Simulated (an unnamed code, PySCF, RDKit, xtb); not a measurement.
**Isomers of C3H11HfN, a sample narrowed down**

A sample of isomers of C3H11HfN is drawn. Aim: find which of them has the lowest free energy at 298.15 K, then its properties. The sample is small against all isomers, and the most stable one of this formula need not be in it. One structure proposed beforehand is put among the starts (marked given), to see whether the search confirms or beats it.

Plan: many cheap relaxations first (GFN2-xTB), then density-functional screening, relaxation at PBE0-D4/def2-SVP, vibrations (at GFN2-xTB) and a final energy. The numbers are computed, not measured.

1 further run of the same task is left out (set aside as unsound or not needed).

## 1. Drawing up candidates

Isomers were drawn by moving bonds and hydrogen atoms under normal valences; this is a sample, not all of them. O–O, O–halogen and N–halogen bonds and N–N–N chains are not drawn. That gives 1 candidate.

```
label                        SMILES     spin
 c599  [CH3][Hf]([CH3])([CH3])[NH2]  singlet
```

Candidates are built by distance geometry, with a force field where one applies, in up to four conformers (letters a to d). 6 more come from a given structure, shaken or with two atoms exchanged.

## 2. Cheap relaxation of all starts

All 10 starts are relaxed the same way. One of them, c039 (given structure shaken), in full:

start.xyz reads:

```xyz
16
c039
C     -1.437837     0.079484    -0.663510
C     -0.084117    -1.672459     0.994228
C      2.360499     0.293589    -1.147303
Hf     0.233182     0.090770     0.050071
N     -0.165030     1.838455     0.971937
H     -1.704450     0.853567    -2.138375
H     -1.927753    -0.971721    -1.456558
H     -2.694215     0.325387    -1.076878
H      0.661694    -2.635627     0.702690
H     -0.667273    -2.136709     1.446304
H      0.111173    -1.771768     1.799492
H      1.976498    -0.474417    -1.802940
H      1.799384     1.019742    -2.031789
H      2.611250     0.513985    -0.363217
H      0.917010     2.490331     1.558145
H     -1.046116     2.366921     1.965626
```

Command:

```sh
$ xtb start.xyz --gfn 2 --opt
```

The log of the run, shortened:

```text
* xtb version 6.7.1
[...]
          :  # basis functions                  37          :
[...]
          :  # electrons                        32          :
[...]
          :  Hamiltonian                  GFN2-xTB          :
[...]
          :  net charge                          0          :
          :  unpaired electrons                  0          :
[...]
   *** convergence criteria satisfied after 23 iterations ***
[...]
   *** GEOMETRY OPTIMIZATION CONVERGED AFTER 39 ITERATIONS ***
[...]
   *** convergence criteria satisfied after 3 iterations ***
[...]
         ::                     SUMMARY                     ::
         :::::::::::::::::::::::::::::::::::::::::::::::::::::
         :: total energy             -16.333270216408 Eh    ::
         :: gradient norm              0.000791559103 Eh/a0 ::
         :: HOMO-LUMO gap              2.361823345747 eV    ::
         ::.................................................::
         :: SCC energy               -16.525907313139 Eh    ::
         :: -> isotropic ES           -0.002496717041 Eh    ::
         :: -> anisotropic ES          0.001833570360 Eh    ::
         :: -> anisotropic XC          0.007912437028 Eh    ::
         :: -> dispersion             -0.006989132799 Eh    ::
         :: repulsion energy           0.192637096730 Eh    ::
         :: add. restraining           0.000000000000 Eh    ::
         :: total charge              -0.000000000000 e     ::
         :::::::::::::::::::::::::::::::::::::::::::::::::::::
[...]
        16        2.0000           -0.3238693              -8.8129 (HOMO)
        17                         -0.2370739              -6.4511 (LUMO)
[...]
     #   Z          covCN         q      C6AA      α(0)
     1   6 C        3.560    -0.303    27.938     7.708
     2   6 C        3.561    -0.303    27.934     7.706
     3   6 C        3.560    -0.303    27.947     7.709
     4  72 Hf       3.132     0.931   139.894    25.461
     5   7 N        2.463    -0.565    35.502     8.848
     6   1 H        0.924     0.031     2.570     2.507
     7   1 H        0.924     0.029     2.594     2.519
     8   1 H        0.924     0.032     2.562     2.503
     9   1 H        0.925     0.031     2.578     2.511
    10   1 H        0.924     0.033     2.551     2.498
    11   1 H        0.924     0.034     2.535     2.490
    12   1 H        0.924     0.028     2.614     2.529
    13   1 H        0.924     0.030     2.581     2.512
    14   1 H        0.925     0.032     2.555     2.500
[...]
     #   Z sym  total        # sym  WBO       # sym  WBO       # sym  WBO
 ---------------------------------------------------------------------------
     1   6 C    3.813 --     6 H    0.941     8 H    0.939     7 H    0.938
                             4 Hf   0.732
     2   6 C    3.816 --    11 H    0.940    10 H    0.939     9 H    0.937
                             4 Hf   0.736
     3   6 C    3.811 --    13 H    0.941    14 H    0.939    12 H    0.938
                             4 Hf   0.727
     4  72 Hf   3.570 --     5 N    0.811     2 C    0.736     1 C    0.732
                             3 C    0.727
     5   7 N    2.924 --    16 H    0.934    15 H    0.934     4 Hf   0.811
     6   1 H    0.998 --     1 C    0.941
     7   1 H    0.999 --     1 C    0.938
     8   1 H    0.998 --     1 C    0.939
     9   1 H    0.999 --     2 C    0.937
[...]
molecular dipole:
                 x           y           z       tot (Debye)
 q only:       -0.011      -0.007      -0.102
   full:       -0.046       0.208      -0.074       0.573
molecular quadrupole (traceless):
[...]
          | TOTAL ENERGY              -16.333270216408 Eh   |
          | GRADIENT NORM               0.000791559103 Eh/α |
          | HOMO-LUMO GAP               2.361823345747 eV   |
           -------------------------------------------------
[...]
```

## 3. Distinct minima at GFN2-xTB

10 of the 10 relaxations converged; the search merged 6 into others by its test of bonds and energy. 4 distinct structures remain:

| label | start | SMILES after | spin | energy (kcal/mol) |
| --- | --- | --- | --- | --- |
| c678 | altered | [CH3][Hf]([CH3])([CH3])[NH2] | singlet | 0.0 |
| c599c | drawn | [CH3][Hf]([CH3])([CH3])[NH2] | singlet | 0.1 |
| c453 | altered | [CH3][HfH3][C]([CH3])[NH2] ‡ | triplet | 10.6 |
| c171 | altered | [CH3][Hf]([CH3])([CH3])[NH2] | triplet | 52.5 |

‡ marks the bonded skeleton alone, with all bonds drawn single: no Lewis structure was assigned that passes a check against the bond lengths.

GFN2-xTB has no spin polarisation, so it can't rank spin states and is rough for open shells.

## 4. Single points on the low minima

A choice of the minima (the low ones first, few conformers of a pattern, up to a cap) and the lowest that fell apart get a single point at r2SCAN-D4/def2-SVP on the tight-binding geometry. The first, c678:

input.yaml reads:

```yaml
crystal:
  periodic: [false, false, false]
  atoms:
    - symbol: C
      position_ang: [-1.848035, 0.025328, -1.235429]
    - symbol: C
      position_ang: [-0.121230, -1.734867, 1.486587]
    - symbol: C
      position_ang: [1.970136, 0.059771, -1.013902]
    - symbol: Hf
      position_ang: [-0.013458, 0.106986, 0.135287]
    - symbol: "N"
      position_ang: [-0.081499, 1.910412, 1.189704]
    - symbol: H
      position_ang: [-2.000342, 0.926866, -1.844005]
    - symbol: H
      position_ang: [-1.809222, -0.811925, -1.946595]
    - symbol: H
      position_ang: [-2.778164, -0.111134, -0.665554]
    - symbol: H
      position_ang: [0.028887, -2.665812, 0.920643]
    - symbol: H
      position_ang: [-1.094525, -1.844233, 1.985150]
    - symbol: H
      position_ang: [0.627952, -1.751147, 2.289313]
    - symbol: H
      position_ang: [2.136378, -0.895887, -1.531999]
    - symbol: H
      position_ang: [2.058035, 0.836888, -1.785209]
    - symbol: H
      position_ang: [2.837899, 0.195041, -0.353313]
    - symbol: H
      position_ang: [0.650208, 2.618945, 1.157742]
    - symbol: H
      position_ang: [-0.934467, 2.414417, 1.430914]
basis:
  gaussian:
    orbitals: def2-SVP
hamiltonian:
  xc: {name: r2SCAN}
  dispersion: d4
scf:
  lower_state_search: off
output:
  orbitals: {seedname: orbitals}
```

Command:

```sh
$ dft run input.yaml --threads 2 --pin off --max-ram 6090MiB --events-out events.jsonl --progress --plain --runs-dir runs
```

The log of the run, shortened:

```text
Warning: RAYON_NUM_THREADS=2 ignored (pool sized by the plan → 2); use --threads N
Functional definition: r2SCAN
  name "r2SCAN"
[...]
1598 factors; their error is unknown
[...]
mean field -6081.91511590 eV, -223.5062580393 hartree, gradient 5.7e-6 eV, S^2 0.000000; 0 other end points of the search recorded, 0 dependent functions left out
reference -6081.91514216 eV, -223.5062590043 hartree; 24, 24 occupied and 119, 119 virtual orbitals, 1598 factors
Total energy: -6081.99100813 eV, -223.5090470270 hartree
Checks for a lower state left out: stability, starts, cluster_reference, orbital_swaps, neighbouring_geometries, increment
```

Run time: 1.8 s. Hardware: 2 threads of Intel Xeon 6975P-C (Granite Rapids), shared host; peak memory 0.2 GiB.

Relative energies in kcal/mol, each column from its lowest structure that stays in one piece:

```csv
label,SMILES,spin,GFN2-xTB,r2SCAN-D4/def2-SVP
c599c,[CH3][Hf]([CH3])([CH3])[NH2],singlet,0.1,0.0
c678,[CH3][Hf]([CH3])([CH3])[NH2],singlet,0.0,0.6
c171,[CH3][Hf]([CH3])([CH3])[NH2],triplet,52.5,99.7
c453,[CH3][HfH3][C]([CH3])[NH2] ‡,triplet,10.6,142.1
```

‡ marks the bonded skeleton alone, with all bonds drawn single: no Lewis structure was assigned that passes a check against the bond lengths.

## 5. Refinement at PBE0-D4/def2-SVP

3 candidates are relaxed at PBE0-D4/def2-SVP (chosen among the lowest in one piece, with other spins of them). The first, c678:

input.yaml reads:

```yaml
crystal:
  periodic: [false, false, false]
  atoms:
    - {symbol: C, position_ang: [-1.848035, 0.025328, -1.235429]}
    - {symbol: C, position_ang: [-0.121230, -1.734867, 1.486587]}
    - {symbol: C, position_ang: [1.970136, 0.059771, -1.013902]}
    - {symbol: Hf, position_ang: [-0.013458, 0.106986, 0.135287]}
    - {symbol: N, position_ang: [-0.081499, 1.910412, 1.189704]}
    - {symbol: H, position_ang: [-2.000342, 0.926866, -1.844005]}
    - {symbol: H, position_ang: [-1.809222, -0.811925, -1.946595]}
    - {symbol: H, position_ang: [-2.778164, -0.111134, -0.665554]}
    - {symbol: H, position_ang: [0.028887, -2.665812, 0.920643]}
    - {symbol: H, position_ang: [-1.094525, -1.844233, 1.985150]}
    - {symbol: H, position_ang: [0.627952, -1.751147, 2.289313]}
    - {symbol: H, position_ang: [2.136378, -0.895887, -1.531999]}
    - {symbol: H, position_ang: [2.058035, 0.836888, -1.785209]}
    - {symbol: H, position_ang: [2.837899, 0.195041, -0.353313]}
    - {symbol: H, position_ang: [0.650208, 2.618945, 1.157742]}
    - {symbol: H, position_ang: [-0.934467, 2.414417, 1.430914]}
basis:
  gaussian:
    orbitals: def2-SVP
hamiltonian:
  xc: {name: PBE0}
  dispersion: d4
scf:
  lower_state_search: off
relax:
  f_tol: 0.006
```

Command:

```sh
$ dft run input.yaml --threads 2 --pin off --max-ram 6090MiB --events-out events.jsonl --progress --plain --runs-dir runs
```

The log of the run, shortened:

```text
Warning: RAYON_NUM_THREADS=2 ignored (pool sized by the plan → 2); use --threads N
[...]
Functional definition: PBE0
  name "PBE0"
[...]
1595 factors; integrals over basis functions are off by at most 3.1e-4 eV
[...]
mean field -6078.06509658 eV, -223.3647724388 hartree, gradient 2.3e-6 eV, S^2 0.000000; 0 other end points of the search recorded, 0 dependent functions left out
[...]
reference -6078.06515405 eV, -223.3647745507 hartree; 24, 24 occupied and 119, 119 virtual orbitals, 1595 factors
relax step   1: F+E_penalty+E_count = -6078.29859191 eV  Δ(F+E_penalty+E_count) = +0.000e0 eV  max|allowed force component| = 8.157e-1 eV/Å  Δτ_max = 0.0000 Å  (17 SCF iters, accepted)
[...]
relax step  13: F+E_penalty+E_count = -6078.50136373 eV  Δ(F+E_penalty+E_count) = -1.040e-4 eV  max|allowed force component| = 1.372e-2 eV/Å  Δτ_max = 0.0263 Å  (20 SCF iters, accepted)
[...]
Atom 7 at    -2.694408     0.128472    -0.743239 Å, force     0.000059     0.000564     0.000248 eV/Å
Atom 8 at    -0.223173    -2.563144     0.786960 Å, force     0.000270    -0.000235    -0.000313 eV/Å
Atom 9 at    -1.066129    -1.633630     2.047146 Å, force     0.000406     0.000127    -0.000481 eV/Å
Atom 10 at     0.704029    -1.763590     2.078611 Å, force    -0.001052    -0.000384    -0.000755 eV/Å
Atom 11 at     2.417908    -0.924648    -0.881548 Å, force    -0.002167     0.005109    -0.001247 eV/Å
Atom 12 at     1.711728     0.118946    -2.137807 Å, force     0.001315    -0.000481     0.004191 eV/Å
Atom 13 at     2.627664     0.838190    -0.793757 Å, force    -0.001981    -0.002456    -0.001280 eV/Å
Atom 14 at     0.573826     2.563600     1.373659 Å, force    -0.000396    -0.000195    -0.000675 eV/Å
Atom 15 at    -0.915751     2.055230     1.856062 Å, force    -0.001764     0.000019     0.000701 eV/Å
Dipole moment:     0.035193     0.258092     0.142854 e Å
Checks for a lower state left out: stability, starts, cluster_reference, orbital_swaps, neighbouring_geometries, increment
```

Wall time 2.5 min (2 threads of Intel Xeon 6975P-C (Granite Rapids), shared host); peak memory 0.36 GiB.

Energy change by step (eV): 0.0000, -0.0754, -0.1851, -0.1936, -0.1945, -0.2014, -0.2018, -0.2021, -0.2023, -0.2025, -0.2024, -0.2027, -0.2028, -0.2028, -0.2029, -0.2030, -0.2030, -0.2016, -0.1999, -0.2031, -0.2032, -0.2031, -0.2032, -0.2031, -0.2033, -0.2034, -0.2034, -0.2035, -0.2035, -0.2036.

After the run. Bond lengths: C1–Hf4 2.224 Å, C2–Hf4 2.224 Å, C3–Hf4 2.221 Å, Hf4–N5 2.030 Å, C1–H6 1.106 Å, C1–H7 1.107 Å, C1–H8 1.105 Å, C2–H9 1.107 Å, C2–H10 1.105 Å, C2–H11 1.106 Å, C3–H12 1.107 Å, C3–H13 1.107 Å, C3–H14 1.106 Å, N5–H15 1.019 Å, N5–H16 1.019 Å. Some angles: C1–Hf4–C2 105.4°, C1–Hf4–C3 109.6°, C1–Hf4–N5 109.4°, C2–Hf4–C3 109.4°, C2–Hf4–N5 109.3°, C3–Hf4–N5 113.4°, Hf4–C1–H6 112.0°, Hf4–C1–H7 110.5°, Hf4–C1–H8 113.1°, Hf4–C2–H9 110.6°.

## 6. The relaxed candidates

```csv
label,spin,r2SCAN-D4/def2-SVP (kcal/mol),"PBE0-D4/def2-SVP, relaxed (kcal/mol)",time,note
c678,singlet,0.6,0.0,2.5 min,
c599c,singlet,0.0,0.0,1.9 min,same minimum as c678
c171,triplet,99.7,75.3,5.9 min,fell apart ([CH3].[CH3][Hf]([CH3])[NH2] ‡)
```

‡ marks the bonded skeleton alone, with all bonds drawn single: no Lewis structure was assigned that passes a check against the bond lengths.

c678: Bond lengths: C1–Hf4 2.224 Å, C2–Hf4 2.224 Å, C3–Hf4 2.221 Å, Hf4–N5 2.030 Å, C1–H6 1.106 Å, C1–H7 1.107 Å, C1–H8 1.105 Å, C2–H9 1.107 Å, C2–H10 1.105 Å, C2–H11 1.106 Å, C3–H12 1.107 Å, C3–H13 1.107 Å, C3–H14 1.106 Å, N5–H15 1.019 Å, N5–H16 1.019 Å. Some angles: C1–Hf4–C2 105.4°, C1–Hf4–C3 109.6°, C1–Hf4–N5 109.4°, C2–Hf4–C3 109.4°, C2–Hf4–N5 109.3°, C3–Hf4–N5 113.4°, Hf4–C1–H6 112.0°, Hf4–C1–H7 110.5°, Hf4–C1–H8 113.1°, Hf4–C2–H9 110.6°.

c599c: Bond lengths: C1–Hf4 2.224 Å, C2–Hf4 2.222 Å, C3–Hf4 2.225 Å, Hf4–N5 2.030 Å, C1–H6 1.106 Å, C1–H7 1.107 Å, C1–H8 1.106 Å, C2–H9 1.106 Å, C2–H10 1.106 Å, C2–H11 1.107 Å, C3–H12 1.106 Å, C3–H13 1.105 Å, C3–H14 1.107 Å, N5–H15 1.019 Å, N5–H16 1.019 Å. Some angles: C1–Hf4–C2 109.8°, C1–Hf4–C3 105.7°, C1–Hf4–N5 109.9°, C2–Hf4–C3 108.9°, C2–Hf4–N5 113.0°, C3–Hf4–N5 109.2°, Hf4–C1–H6 113.1°, Hf4–C1–H7 110.6°, Hf4–C1–H8 112.0°, Hf4–C2–H9 113.1°.

c171: Bond lengths: C1–Hf4 2.233 Å, C3–Hf4 2.220 Å, Hf4–N5 2.036 Å, C1–H6 1.108 Å, C1–H7 1.110 Å, C1–H8 1.104 Å, C2–H9 1.090 Å, C2–H10 1.091 Å, C2–H11 1.091 Å, C3–H12 1.106 Å, C3–H13 1.106 Å, C3–H14 1.109 Å, N5–H15 1.021 Å, N5–H16 1.018 Å. Some angles: C1–Hf4–C3 113.6°, C1–Hf4–N5 126.0°, C3–Hf4–N5 115.1°, Hf4–C1–H6 108.5°, Hf4–C1–H7 110.3°, Hf4–C1–H8 116.7°, Hf4–C3–H12 113.1°, Hf4–C3–H13 111.9°, Hf4–C3–H14 110.1°, Hf4–N5–H15 122.7°.

## 7. Harmonic analysis of the finalists

The lowest few go on as finalists (c171 drops out). In this search the thermal terms come from GFN2-xTB at its own nearest minimum. The first, c678:

start.xyz reads:

```xyz
16
c678
C     -1.722215     0.070963    -1.266165
C     -0.166023    -1.647112     1.405827
C      1.904448     0.041497    -1.050576
Hf     0.017758     0.156018     0.116527
N     -0.116465     1.822008     1.268939
H     -1.706296     0.894319    -2.004233
H     -1.718348    -0.877470    -1.837071
H     -2.694408     0.128472    -0.743239
H     -0.223173    -2.563144     0.786960
H     -1.066129    -1.633630     2.047146
H      0.704029    -1.763590     2.078611
H      2.417908    -0.924648    -0.881548
H      1.711728     0.118946    -2.137807
H      2.627664     0.838190    -0.793757
H      0.573826     2.563600     1.373659
H     -0.915751     2.055230     1.856062
```

Command:

```sh
$ xtb start.xyz --gfn 2 --ohess tight
```

The log of the run, shortened:

```text
* xtb version 6.7.1
[...]
          :  # basis functions                  37          :
[...]
          :  # electrons                        32          :
[...]
          :  Hamiltonian                  GFN2-xTB          :
[...]
          :  net charge                          0          :
          :  unpaired electrons                  0          :
[...]
   *** convergence criteria satisfied after 47 iterations ***
[...]
   *** GEOMETRY OPTIMIZATION CONVERGED AFTER 14 ITERATIONS ***
[...]
   *** convergence criteria satisfied after 3 iterations ***
[...]
         ::                     SUMMARY                     ::
         :::::::::::::::::::::::::::::::::::::::::::::::::::::
         :: total energy             -16.333101304789 Eh    ::
         :: gradient norm              0.000235923866 Eh/a0 ::
         :: HOMO-LUMO gap              2.344859748581 eV    ::
         ::.................................................::
         :: SCC energy               -16.525727601947 Eh    ::
         :: -> isotropic ES           -0.002836236523 Eh    ::
         :: -> anisotropic ES          0.001906129677 Eh    ::
         :: -> anisotropic XC          0.007784847931 Eh    ::
         :: -> dispersion             -0.006974058059 Eh    ::
         :: repulsion energy           0.192626297158 Eh    ::
         :: add. restraining           0.000000000000 Eh    ::
         :: total charge              -0.000000000000 e     ::
         :::::::::::::::::::::::::::::::::::::::::::::::::::::
[...]
        16        2.0000           -0.3224197              -8.7735 (HOMO)
        17                         -0.2362444              -6.4285 (LUMO)
[...]
molecular dipole:
                 x           y           z       tot (Debye)
 q only:       -0.003      -0.048      -0.044
   full:       -0.028       0.165       0.086       0.479
molecular quadrupole (traceless):
[...]
          | TOTAL ENERGY              -16.333101305470 Eh   |
          | TOTAL ENTHALPY            -16.200041516492 Eh   |
          | TOTAL FREE ENERGY         -16.252038666453 Eh   |
          | GRADIENT NORM               0.000236416432 Eh/α |
[...]
```

## 8. Thermal terms of the finalists

As xtb prints them, at 298.15 K, with its own treatment of low modes:

```
label                        SMILES     spin  lowest mode (cm⁻¹)  zero-point (kcal/mol)  G − E (kcal/mol)
 c678  [CH3][Hf]([CH3])([CH3])[NH2]  singlet                 56i                   75.2              50.9
```

c678 keeps an imaginary mode, so the thermal terms were not taken at a true minimum.

## 9. The final energy

Each finalist gets a single point at CCSD(T)/def2-SVP + MP2/def2-TZVPP - MP2/def2-SVP.

c678, CCSD(T)/def2-SVP:

input.yaml reads:

```yaml
crystal:
  periodic: [false, false, false]
  atoms:
    - symbol: C
      position_ang: [-1.722215, 0.070963, -1.266165]
    - symbol: C
      position_ang: [-0.166023, -1.647112, 1.405827]
    - symbol: C
      position_ang: [1.904448, 0.041497, -1.050576]
    - symbol: Hf
      position_ang: [0.017758, 0.156018, 0.116527]
    - symbol: N
      position_ang: [-0.116465, 1.822008, 1.268939]
    - symbol: H
      position_ang: [-1.706296, 0.894319, -2.004233]
    - symbol: H
      position_ang: [-1.718348, -0.877470, -1.837071]
    - symbol: H
      position_ang: [-2.694408, 0.128472, -0.743239]
    - symbol: H
      position_ang: [-0.223173, -2.563144, 0.786960]
    - symbol: H
      position_ang: [-1.066129, -1.633630, 2.047146]
    - symbol: H
      position_ang: [0.704029, -1.763590, 2.078611]
    - symbol: H
      position_ang: [2.417908, -0.924648, -0.881548]
    - symbol: H
      position_ang: [1.711728, 0.118946, -2.137807]
    - symbol: H
      position_ang: [2.627664, 0.838190, -0.793757]
    - symbol: H
      position_ang: [0.573826, 2.563600, 1.373659]
    - symbol: H
      position_ang: [-0.915751, 2.055230, 1.856062]
basis:
  gaussian: {orbitals: def2-SVP}
correlation: {method: ccsd_t, frozen_orbitals: {C: 1, Hf: 0, "N": 1, H: 0}}
```

Command:

```sh
$ dft run input.yaml --threads 2 --pin off --max-ram 6090MiB --events-out events.jsonl --progress --plain --runs-dir runs
```

The log of the run, shortened:

```text
Warning: RAYON_NUM_THREADS=2 ignored (pool sized by the plan → 2); use --threads N
Functional definition: HF
  name "HF"
[...]
1483 factors; integrals over basis functions are off by at most 1.3e-3 eV
[...]
mean field -6036.10873210 eV, -221.8229044831 hartree, gradient 1.2e-6 eV, S^2 0.000000; 0 other end points of the search recorded, 0 dependent functions left out
4 core orbitals not correlated: weight in the atoms' cores, before any rotation towards them, 1.000 or more for the frozen orbitals, at most 0.000 for the correlated occupied ones
reference -6036.10873210 eV, -221.8229044831 hartree; 20, 20 occupied and 119, 119 virtual orbitals, 1483 factors
second order -23.04990148 eV of doubles, -0.00000000 eV of singles
cycle   1  -23.95283595 eV  change   -9.0e-1 eV  update   1.2e-1
[...]
cycle   9  -24.70186912 eV  change   -1.7e-5 eV  update   4.1e-5
perturbative correction -0.76915179 eV, -0.0282658071 hartree
Total energy: -6061.57975302 eV, -222.7589472370 hartree
```

Wall time 20 s (2 threads of Intel Xeon 6975P-C (Granite Rapids), shared host); peak memory 1.4 GiB.

[end of part 1 of 2]
